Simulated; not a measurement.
## TmGa3Hg3As2N4: equation of state with PBE

The system is TmGa3Hg3As2N4.

```
Tm Ga Hg As N
1.0
     5.63059   -1.74642    0.01545
     5.63059    1.74642    0.01545
    -1.70198    0.00000   11.76307
Tm Ga Hg As N
1 3 3 2 4
Direct
  0.58605 0.58605 0.91165
  0.32371 0.32371 0.04138
  0.06291 0.06291 0.15598
  0.79175 0.79175 0.25347
  0.09263 0.09263 0.68363
  0.82993 0.82993 0.78389
  0.59512 0.59512 0.43309
  0.80824 0.80824 0.54993
  0.36668 0.36668 0.40770
  0.39626 0.39626 0.90532
  0.14578 0.14578 0.01629
  0.88210 0.88210 0.12592
  0.61884 0.61884 0.23175
```

The cell was built by a generator and needn't be a form met in nature.

```yaml
Program: an electronic-structure code
Task: equation of state
Functional: PBE
Potentials_or_basis: built-in PAW
Cutoff: 420 eV
Density_cutoff: 1680 eV
k_mesh: 8 × 8 × 3
Occupations: fermi-dirac, width 0.05 eV
Spin: collinear spin, ferromagnetic start
Starting_moments: "[2.0, 0.0, 0.0, 0.0, 0.0, 0.0, 0.0, 0.0, 0.0, 0.0, 0.0, 0.0, 0.0] μB"
```

* Equilibrium volume: 17.95 Å³/atom
* Bulk modulus at fixed shape and positions: 87 GPa
* Pressure derivative of the bulk modulus: 4.7

Energy against volume, from the lowest point:
```tsv
volume (Å³/atom)	energy (meV/atom)
16.734	25.26
17.090	11.97
17.447	3.73
17.803	0.00
18.159	0.29
18.515	4.16
18.871	11.23
```

All runs of the series together: 27 min on 8 threads of Arm Neoverse V2, on a shared host.

Caveat: the cell was scaled at fixed shape and fractional positions, which overstates the stiffness of a crystal with free parameters, most of all of layers and chains; without U or exact exchange the f levels are misplaced, which can close gaps and shift moments and volumes. The run has no spin-orbit coupling, so splittings on Hg, Tm are missing.
